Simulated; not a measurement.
# Zr5Se2S8: levels at named points

Aim: the gap, band edges and levels at named points of Zr5Se2S8.

Computed with an electronic-structure code (DFT PBE+D3(BJ), scalar-relativistic, plane waves, PAW, unless a step's input says otherwise).

That is the level of the relaxation; later steps name their own.

## (1) The structure to begin with

Symmetry: Cm, No. 8, monoclinic system. Conventional cell: a = 6.437 Å, b = 18.582 Å, c = 6.059 Å, α = 90.00°, β = 90.00°, γ = 90.00°. Zr (site symmetry 1) is surrounded by 4 S at 2.63 Å and 2 Se at 2.63 Å. Zr (site symmetry 1) has 5 S at 2.63 Å and 1 Se at 2.63 Å as nearest neighbours. Zr (site symmetry m) is surrounded by 6 S at 2.63 Å. S (site symmetry 1) has 3 Zr at 2.63 Å as nearest neighbours. S (site symmetry m) is surrounded by 3 Zr at 2.63 Å. Only part of the 9 independent sites is listed.

As a file:

```
Zr S Se
1.0
     0.00000    0.00000   -6.05904
     5.57467   -3.21854    0.00000
    -7.43289   -6.43707    0.00000
Zr S Se
5 8 2
Cartesian
  -3.7164 -6.4371 0.0000
  0.0000 -6.4371 0.0000
  -1.8582 -3.2185 0.0000
  1.8582 -3.2185 0.0000
  0.0000 0.0000 0.0000
  -3.7164 -4.2914 -4.5443
  0.0000 -4.2914 -4.5443
  3.7164 -4.2914 -4.5443
  1.8582 -1.0728 -4.5443
  -1.8582 -7.5099 -4.5443
  -1.8582 -5.3642 -1.5148
  1.8582 -5.3642 -1.5148
  0.0000 -2.1457 -1.5148
  3.7164 -2.1457 -1.5148
  -5.5747 -5.3642 -1.5148
```

## (2) Probe: one point at the start

input.yaml reads:

```yaml
crystal:
  lattice:
    - [0.0, 0.0, -6.05904117]
    - [5.57467015, -3.21853731, 0.0]
    - [-7.43289353, -6.43707462, 0.0]
  atoms:
    - { symbol: Zr, position: [0.0, 0.4, 0.8] }
    - { symbol: Zr, position: [0.0, 0.8, 0.6] }
    - { symbol: Zr, position: [0.0, 0.2, 0.4] }
    - { symbol: Zr, position: [0.0, 0.6, 0.2] }
    - { symbol: Zr, position: [0.0, 0.0, 0.0] }
    - { symbol: S, position: [0.75, 0.13333333, 0.6] }
    - { symbol: S, position: [0.75, 0.53333333, 0.4] }
    - { symbol: S, position: [0.75, 0.93333333, 0.2] }
    - { symbol: S, position: [0.75, 0.33333333, 0.0] }
    - { symbol: S, position: [0.75, 0.73333333, 0.8] }
    - { symbol: S, position: [0.25, 0.46666667, 0.6] }
    - { symbol: S, position: [0.25, 0.86666667, 0.4] }
    - { symbol: S, position: [0.25, 0.26666667, 0.2] }
    - { symbol: Se, position: [0.25, 0.66666667, 0.0] }
    - { symbol: Se, position: [0.25, 0.06666667, 0.8] }
basis:
  ecutwfc: 420
kpoints:
  mp_grid: { grid: [4, 4, 4] }
hamiltonian:
  xc: pbe
  dispersion: d3bj
scf:
  occupations: { method: gaussian, width: 0.1 }
output:
  forces: true
  stress: true
  eigenvalues: true
```

The run is started by

```console
> dft run input.yaml --threads 4 --pin off --max-ram 10240MiB --backend cpu --events-out ev --progress --plain --runs-dir out
```

Output, cut to the lines that bear on the results:

```text
Warning: RAYON_NUM_THREADS=4 ignored (pool sized by the plan → 4); use --threads N
[...]
Pseudopotentials: kind: paw
Pseudopotential: Zr, paw, valence charge 12, recommended cutoff 420 eV (normal), Zr.paw
Pseudopotential: S, paw, valence charge 6, recommended cutoff 420 eV (normal), S.paw
Pseudopotential: Se, paw, valence charge 16, recommended cutoff 420 eV (normal), Se.paw
Functional definition: PBE
[...]
Crystal: 15 atoms, lattice volume = 362.377 Å³
Basis set: ecut = 420 eV, 7077 PW (Γ), exchange–correlation on 90×90×144 points (8 copies of the dense FFT grid, shifted against one another)
Bands: 85, of which v1, the nominal top of the filled ones, is band 70 counted from 1 (69 counted from 0)
Symmetry: 2 space group operations
[...]
E sigma→0 (E₀):  -39101.274171 eV
Fermi energy:    7.351417 eV
[...]
--- Forces (eV/Å), atoms counted from 1 ---
  atom   1  Zr     0.54157824     0.33570439     1.06992483
  atom   2  Zr     0.02149767     0.68178007     0.56962768
  atom   3  Zr     0.03373170    -0.01947501     0.05574798
  atom   4  Zr    -0.57969002    -0.35950756     0.56962768
  atom   5  Zr    -0.01993941    -0.63687271     1.06992483
  atom   6  S      0.02244966     0.06382346    -0.81840551
  atom   7  S     -0.05411542     0.03124355    -0.83074627
  atom   8  S     -0.04404790    -0.05135371    -0.81840551
[...]
--- Stress (GPa, compression-positive) ---
       -4.196903      -0.000599       0.000350
       -0.000599      -4.197595      -0.000202
        0.000350      -0.000202      -4.412377
  P = ⅓ Tr σ = -4.2690 GPa (-42.690 kbar)
--- Band table (eV; the first three rows and the last of 24) ---
[...]
```

Wall time 28 s (4 threads of Intel Xeon at 2.50GHz (Skylake/Cascade Lake), shared host); peak memory 1.3 GiB.

The probe gives pressure -4.3 GPa, largest force 1.25 eV/Å, gap on this mesh 0.75 eV. Stress or forces are large, so a loose relaxation on a coarse mesh comes first.

(Continued in part 2 of 4.)
